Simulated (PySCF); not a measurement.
# CdSi (triplet): changing the method, part 3 of 3

PySCF 2.14.0; each run moves one setting of the base script, with the edits that it forces. Earlier steps stand in the parts before.

## Step 4: MP2 (UHF)

Run 2 changes step after the SCF: gradient → mp2; SCF type: UKS → UHF; functional: pw91 → none (Hartree–Fock).

The input, input.py:

```python
from pyscf import gto, scf, mp

mol = gto.M(
    atom='Cd 0 0 0; Si 0 0 2.892',
    basis='sbkjc',
    ecp={'Cd': 'sbkjc', 'Si': 'sbkjc'},
    charge=0,
    spin=2,
    symmetry=True,
    verbose=4,
)
mf = scf.UHF(mol)
mf.kernel()
mp.MP2(mf).kernel()
mf.dip_moment()
print('orbital energies (hartree):', [e[max(0, n-3):n+3].round(4) for e, n in zip(mf.mo_energy, mol.nelec)])
```

Command:

```sh
python input.py
```

Standard output:

```text
[lines on the frontier levels of each cycle are left out]
[... 30 set-up lines left out, the same as in an earlier log ...]
******** <class 'pyscf.scf.uhf_symm.SymAdaptedUHF'> ********
method = SymAdaptedUHF
[... 16 set-up lines left out, the same as in an earlier log ...]
init E= -141.257363906418

cycle= 1 E= -137.821280658369  delta_E= 3.44  |g|= 5.63  |ddm|= 13.3

cycle= 2 E= -151.896882236834  delta_E= -14.1  |g|= 6.34  |ddm|= 14.5

cycle= 3 E= -163.563177525626  delta_E= -11.7  |g|= 3.22  |ddm|= 5.44

cycle= 4 E= -169.174643851054  delta_E= -5.61  |g|= 1.29  |ddm|= 3.47

cycle= 5 E= -169.164157789337  delta_E= 0.0105  |g|= 0.856  |ddm|= 1.35
cycle= 6 E= -169.621751103863  delta_E= -0.458  |g|= 0.314  |ddm|= 1.23
cycle= 7 E= -169.674731360282  delta_E= -0.053  |g|= 0.0519  |ddm|= 0.437
cycle= 8 E= -169.682225226634  delta_E= -0.00749  |g|= 0.0208  |ddm|= 0.14
cycle= 9 E= -169.684233324849  delta_E= -0.00201  |g|= 0.0126  |ddm|= 0.0787
cycle= 10 E= -169.685418050111  delta_E= -0.00118  |g|= 0.00841  |ddm|= 0.0765
cycle= 11 E= -169.686076078683  delta_E= -0.000658  |g|= 0.00692  |ddm|= 0.0573
cycle= 12 E= -169.686902942295  delta_E= -0.000827  |g|= 0.00363  |ddm|= 0.111
cycle= 13 E= -169.687060139894  delta_E= -0.000157  |g|= 0.00151  |ddm|= 0.0494
cycle= 14 E= -169.687087576568  delta_E= -2.74e-05  |g|= 0.000712  |ddm|= 0.037
cycle= 15 E= -169.687089384864  delta_E= -1.81e-06  |g|= 0.000384  |ddm|= 0.0135
cycle= 16 E= -169.687090973589  delta_E= -1.59e-06  |g|= 9.76e-05  |ddm|= 0.00717
cycle= 17 E= -169.687091033105  delta_E= -5.95e-08  |g|= 3.92e-05  |ddm|= 0.000919
cycle= 18 E= -169.68709103954  delta_E= -6.44e-09  |g|= 1.28e-05  |ddm|= 0.000271
cycle= 19 E= -169.687091039949  delta_E= -4.09e-10  |g|= 8.28e-06  |ddm|= 5.61e-05
Extra cycle  E= -169.687091040225  delta_E= -2.76e-10  |g|= 6.16e-06  |ddm|= 2.43e-05
converged SCF energy = -169.687091040225  <S^2> = 2.4235276  2S+1 = 3.2701851

******** <class 'pyscf.mp.ump2.UMP2'> ********
nocc = (np.int64(13), np.int64(11)), nmo = (39, 39)
E(UMP2) = -169.897707522339  E_corr = -0.210616482114339
E(SCS-UMP2) = -169.88598118558  E_corr = -0.198890145355645
E_corr(same-spin) = -0.0621341921325715
E_corr(oppo-spin) = -0.148482289981767
Dipole moment(X, Y, Z, Debye):  0.00000,  0.00000, -3.08553
orbital energies (hartree): [array([-0.3159, -0.275 , -0.275 , -0.0099,  0.0593,  0.0593]), array([-0.7664, -0.4453, -0.3063,  0.0238,  0.0298,  0.0298])]
```

It took 1.3 s on 1 thread, shared host.

This run: E(SCF) = -169.687091 Eh, E(MP2) − E(SCF) = -0.21062 Eh, ⟨S²⟩ = 2.424, μ = 3.09 D (of the SCF density).

⟨S²⟩ = 2.42 against 2.00 for a pure state: the determinant is spin-contaminated.

## Step 5: Frequency run (UHF)

Run 3 changes step after the SCF: gradient → frequency; SCF type: UKS → UHF; functional: pw91 → none (Hartree–Fock).

The input, input.py:

```python
from pyscf import gto, scf
from pyscf.hessian import thermo

mol = gto.M(
    atom='Cd 0 0 0; Si 0 0 2.892',
    basis='sbkjc',
    ecp={'Cd': 'sbkjc', 'Si': 'sbkjc'},
    charge=0,
    spin=2,
    symmetry=True,
    verbose=4,
)
mf = scf.UHF(mol)
mf.kernel()
hess = mf.Hessian().kernel()
print('wavenumber (cm^-1) =', thermo.harmonic_analysis(mol, hess)['freq_wavenumber'].round(1))
mf.dip_moment()
print('orbital energies (hartree):', [e[max(0, n-3):n+3].round(4) for e, n in zip(mf.mo_energy, mol.nelec)])
```

Command:

```sh
python input.py
```

Standard output:

```text
[lines on the frontier levels of each cycle are left out]
[... 48 set-up lines left out, the same as in an earlier log ...]
init E= -141.257363906418

cycle= 1 E= -137.821280658369  delta_E= 3.44  |g|= 5.63  |ddm|= 13.3

cycle= 2 E= -151.896882236834  delta_E= -14.1  |g|= 6.34  |ddm|= 14.5

cycle= 3 E= -163.563177525626  delta_E= -11.7  |g|= 3.22  |ddm|= 5.44

cycle= 4 E= -169.174643851054  delta_E= -5.61  |g|= 1.29  |ddm|= 3.47

cycle= 5 E= -169.164157789337  delta_E= 0.0105  |g|= 0.856  |ddm|= 1.35
cycle= 6 E= -169.621751103863  delta_E= -0.458  |g|= 0.314  |ddm|= 1.23
cycle= 7 E= -169.674731360282  delta_E= -0.053  |g|= 0.0519  |ddm|= 0.437
cycle= 8 E= -169.682225226634  delta_E= -0.00749  |g|= 0.0208  |ddm|= 0.14
cycle= 9 E= -169.684233324849  delta_E= -0.00201  |g|= 0.0126  |ddm|= 0.0787
cycle= 10 E= -169.685418050111  delta_E= -0.00118  |g|= 0.00841  |ddm|= 0.0765
cycle= 11 E= -169.686076078683  delta_E= -0.000658  |g|= 0.00692  |ddm|= 0.0573
cycle= 12 E= -169.686902942295  delta_E= -0.000827  |g|= 0.00363  |ddm|= 0.111
cycle= 13 E= -169.687060139894  delta_E= -0.000157  |g|= 0.00151  |ddm|= 0.0494
cycle= 14 E= -169.687087576568  delta_E= -2.74e-05  |g|= 0.000712  |ddm|= 0.037
cycle= 15 E= -169.687089384864  delta_E= -1.81e-06  |g|= 0.000384  |ddm|= 0.0135
cycle= 16 E= -169.687090973589  delta_E= -1.59e-06  |g|= 9.76e-05  |ddm|= 0.00717
cycle= 17 E= -169.687091033105  delta_E= -5.95e-08  |g|= 3.92e-05  |ddm|= 0.000919
cycle= 18 E= -169.68709103954  delta_E= -6.44e-09  |g|= 1.28e-05  |ddm|= 0.000271
cycle= 19 E= -169.687091039949  delta_E= -4.09e-10  |g|= 8.28e-06  |ddm|= 5.61e-05
Extra cycle  E= -169.687091040225  delta_E= -2.76e-10  |g|= 6.16e-06  |ddm|= 2.43e-05
converged SCF energy = -169.687091040225  <S^2> = 2.4235276  2S+1 = 3.2701851
wavenumber (cm^-1) = [110.5]
Dipole moment(X, Y, Z, Debye):  0.00000,  0.00000, -3.08553
orbital energies (hartree): [array([-0.3159, -0.275 , -0.275 , -0.0099,  0.0593,  0.0593]), array([-0.7664, -0.4453, -0.3063,  0.0238,  0.0298,  0.0298])]
```

Run time: 5.1 s. Hardware: 1 thread, shared host.

Result: E(SCF) = -169.687091 Eh, ⟨S²⟩ = 2.424, μ = 3.09 D, wavenumbers 110 cm⁻¹.

⟨S²⟩ = 2.42 against 2.00 for a pure state: the determinant is spin-contaminated. The bond length is a typed value, not an optimised one, so the wavenumber is not that of the minimum.

## Step 6: Lda,vwn

Run 4 changes functional: pw91 → lda,vwn.

The input, input.py:

```python
from pyscf import gto, dft

mol = gto.M(
    atom='Cd 0 0 0; Si 0 0 2.892',
    basis='sbkjc',
    ecp={'Cd': 'sbkjc', 'Si': 'sbkjc'},
    charge=0,
    spin=2,
    symmetry=True,
    verbose=4,
)
mf = dft.UKS(mol, xc='lda,vwn')
mf.kernel()
g = mf.nuc_grad_method()
g.grid_response = True
g.kernel()
mf.dip_moment()
print('orbital energies (hartree):', [e[max(0, n-3):n+3].round(4) for e, n in zip(mf.mo_energy, mol.nelec)])
```

Command:

```sh
python input.py
```

Standard output:

```text
[lines on the frontier levels of each cycle are left out]
[... 47 set-up lines left out, the same as in an earlier log ...]
XC functionals = lda,vwn
    P. A. M. Dirac.,  Math. Proc. Cambridge Philos. Soc. 26, 376 (1930)
    F. Bloch.,  Z. Phys. 57, 545 (1929)
    S. H. Vosko, L. Wilk, and M. Nusair.,  Can. J. Phys. 58, 1200 (1980)
[... 13 set-up lines left out, the same as in an earlier log ...]
init E= -141.394138282632

cycle= 1 E= -131.840275512904  delta_E= 9.55  |g|= 8.15  |ddm|= 13.4

cycle= 2 E= -147.808471947098  delta_E=  -16  |g|= 6.84  |ddm|= 15.1
cycle= 3 E= -169.290936646635  delta_E= -21.5  |g|= 1.13  |ddm|=  8.6

cycle= 4 E= -167.621925523414  delta_E= 1.67  |g|=  1.4  |ddm|= 3.35
cycle= 5 E= -169.396574094183  delta_E= -1.77  |g|= 0.726  |ddm|= 2.63
cycle= 6 E= -170.198237359489  delta_E= -0.802  |g|= 0.327  |ddm|= 1.87

cycle= 7 E= -170.14279003767  delta_E= 0.0554  |g|= 0.401  |ddm|= 1.51

cycle= 8 E= -170.309618853135  delta_E= -0.167  |g|= 0.23  |ddm|= 0.891

cycle= 9 E= -170.270085444811  delta_E= 0.0395  |g|= 0.238  |ddm|= 0.851
cycle= 10 E= -170.364024060257  delta_E= -0.0939  |g|= 0.0614  |ddm|= 0.919
cycle= 11 E= -170.369964605923  delta_E= -0.00594  |g|= 0.0117  |ddm|= 0.181
cycle= 12 E= -170.370202919022  delta_E= -0.000238  |g|= 0.00149  |ddm|= 0.0292
cycle= 13 E= -170.370205104248  delta_E= -2.19e-06  |g|= 0.000964  |ddm|= 0.00475
cycle= 14 E= -170.37020643959  delta_E= -1.34e-06  |g|= 0.000206  |ddm|= 0.00202
cycle= 15 E= -170.370206516162  delta_E= -7.66e-08  |g|= 3.4e-05  |ddm|= 0.000533
cycle= 16 E= -170.37020651821  delta_E= -2.05e-09  |g|= 8.87e-06  |ddm|= 0.000105
cycle= 17 E= -170.370206518312  delta_E= -1.02e-10  |g|= 2.75e-06  |ddm|= 1.91e-05
Extra cycle  E= -170.370206518314  delta_E= -1.53e-12  |g|= 2.23e-06  |ddm|= 2.98e-06
converged SCF energy = -170.370206518314  <S^2> = 2.0143428  2S+1 = 3.0095467

******** <class 'pyscf.grad.uks.Gradients'> for <class 'pyscf.dft.uks_symm.SymAdaptedUKS'> ********
unit = Eh/Bohr
grid_response = True
--------------- SymAdaptedUKS gradients ---------------
         x                y                z
0 Cd     0.0000000000     0.0000000000    -0.0164035475
1 Si     0.0000000000     0.0000000000     0.0164035475
----------------------------------------------
Dipole moment(X, Y, Z, Debye):  0.00000,  0.00000, -2.23708
orbital energies (hartree): [array([-0.2511, -0.1575, -0.1575, -0.1479, -0.0548, -0.0548]), array([-0.4664, -0.3568, -0.2402, -0.1281, -0.1095, -0.1095])]
```

It took 3.4 s on 1 thread, shared host.

Result: E(SCF) = -170.370207 Eh, ⟨S²⟩ = 2.014, μ = 2.24 D, gradient on the second atom 0.0164 Eh/bohr.

## Step 7: B3lyp5

Run 5 changes functional: pw91 → b3lyp5.

The input, input.py:

```python
from pyscf import gto, dft

mol = gto.M(
    atom='Cd 0 0 0; Si 0 0 2.892',
    basis='sbkjc',
    ecp={'Cd': 'sbkjc', 'Si': 'sbkjc'},
    charge=0,
    spin=2,
    symmetry=True,
    verbose=4,
)
mf = dft.UKS(mol, xc='b3lyp5')
mf.kernel()
g = mf.nuc_grad_method()
g.grid_response = True
g.kernel()
mf.dip_moment()
print('orbital energies (hartree):', [e[max(0, n-3):n+3].round(4) for e, n in zip(mf.mo_energy, mol.nelec)])
```

Command:

```sh
python input.py
```

Standard output:

```text
[lines on the frontier levels of each cycle are left out]
[... 47 set-up lines left out, the same as in an earlier log ...]
XC functionals = b3lyp5
[... 2 set-up lines left out, the same as in an earlier log ...]
    A. D. Becke.,  Phys. Rev. A 38, 3098 (1988)
    C. Lee, W. Yang, and R. G. Parr.,  Phys. Rev. B 37, 785 (1988)
    B. Miehlich, A. Savin, H. Stoll, and H. Preuss.,  Chem. Phys. Lett. 157, 200 (1989)
[... 14 set-up lines left out, the same as in an earlier log ...]
init E= -141.930529363946

cycle= 1 E= -134.127114614397  delta_E=  7.8  |g|= 7.45  |ddm|= 13.3

cycle= 2 E= -149.358196415748  delta_E= -15.2  |g|=  6.7  |ddm|=   15
cycle= 3 E= -168.3846282509  delta_E=  -19  |g|=  1.8  |ddm|= 7.81

cycle= 4 E= -169.771866642938  delta_E= -1.39  |g|= 0.541  |ddm|= 3.66
cycle= 5 E= -168.377709525868  delta_E= 1.39  |g|= 1.11  |ddm|= 2.82
cycle= 6 E= -169.575649000044  delta_E= -1.2  |g|= 0.769  |ddm|= 0.99
cycle= 7 E= -170.256098383092  delta_E= -0.68  |g|= 0.488  |ddm|= 0.728
cycle= 8 E= -170.548776211446  delta_E= -0.293  |g|= 0.224  |ddm|= 0.538
cycle= 9 E= -170.611251520259  delta_E= -0.0625  |g|= 0.0659  |ddm|= 0.343
cycle= 10 E= -170.618155365287  delta_E= -0.0069  |g|= 0.0154  |ddm|= 0.145
cycle= 11 E= -170.618476925135  delta_E= -0.000322  |g|= 0.00251  |ddm|= 0.0381
cycle= 12 E= -170.618482326336  delta_E= -5.4e-06  |g|= 0.00107  |ddm|= 0.00701
cycle= 13 E= -170.618484259572  delta_E= -1.93e-06  |g|= 0.00014  |ddm|= 0.00298
cycle= 14 E= -170.618484431835  delta_E= -1.72e-07  |g|= 6.39e-05  |ddm|= 0.00124
cycle= 15 E= -170.618484471526  delta_E= -3.97e-08  |g|= 2.22e-05  |ddm|= 0.000787
cycle= 16 E= -170.618484473103  delta_E= -1.58e-09  |g|= 3.13e-06  |ddm|= 0.00015
cycle= 17 E= -170.618484473125  delta_E= -2.19e-11  |g|= 1.78e-06  |ddm|= 1.26e-05
Extra cycle  E= -170.618484473125  delta_E= -3.41e-13  |g|= 1.36e-06  |ddm|= 3.1e-06
converged SCF energy = -170.618484473125  <S^2> = 2.0112119  2S+1 = 3.0074653

******** <class 'pyscf.grad.uks.Gradients'> for <class 'pyscf.dft.uks_symm.SymAdaptedUKS'> ********
unit = Eh/Bohr
grid_response = True
--------------- SymAdaptedUKS gradients ---------------
         x                y                z
0 Cd     0.0000000000     0.0000000000    -0.0074072330
1 Si     0.0000000000     0.0000000000     0.0074072330
----------------------------------------------
Dipole moment(X, Y, Z, Debye):  0.00000,  0.00000, -2.37702
orbital energies (hartree): [array([-0.2567, -0.1773, -0.1773, -0.1156, -0.0295, -0.0295]), array([-0.5223, -0.3818, -0.2485, -0.1007, -0.078 , -0.078 ])]
```

Run time: 4.8 s. Hardware: 1 thread, shared host.

Result: E(SCF) = -170.618484 Eh, ⟨S²⟩ = 2.011, μ = 2.38 D, gradient on the second atom 0.0074 Eh/bohr.

## Step 8: Comparison

This closing draws on all 3 parts.

| run | E(SCF) (hartree) | from base (eV) | cycles | gap, α spin (eV) | SCF dipole (D) | after the SCF |
| --- | --- | --- | --- | --- | --- | --- |
| base | -170.732086 | 0 | 18 | 0.42 | 2.58 | n/a |
| geometry optimisation | -170.732086 | 0.0000 | 18 | 0.42 | n/a | bond 2.614 Å, -0.108 eV |
| MP2 (UHF) | -169.687091 | not comparable | 19 | 7.21 | 3.09 | MP2 correlation -5.731 eV |
| frequency run (UHF) | -169.687091 | not comparable | 19 | 7.21 | 3.09 | highest mode 110 cm⁻¹ |
| lda,vwn | -170.370207 | not comparable | 17 | 0.26 | 2.24 | n/a |
| b3lyp5 | -170.618484 | not comparable | 17 | 1.68 | 2.38 | n/a |

SCF columns refer to the geometry typed in the script.

Wall time on 1 thread, shared host, start-up included: base 4.9 s; geometry optimisation 20 s; MP2 (UHF) 1.3 s; frequency run (UHF) 5.1 s; lda,vwn 3.4 s; b3lyp5 4.8 s.

In words: The α-spin gap between the frontier levels is 0.3 eV with lda,vwn (0 % exact exchange) and 1.7 eV with b3lyp5 (20 %): exact exchange opens it. A lower total energy from another functional means nothing by itself. The dearest run is “geometry optimisation”, at 20 s against 4.9 s.
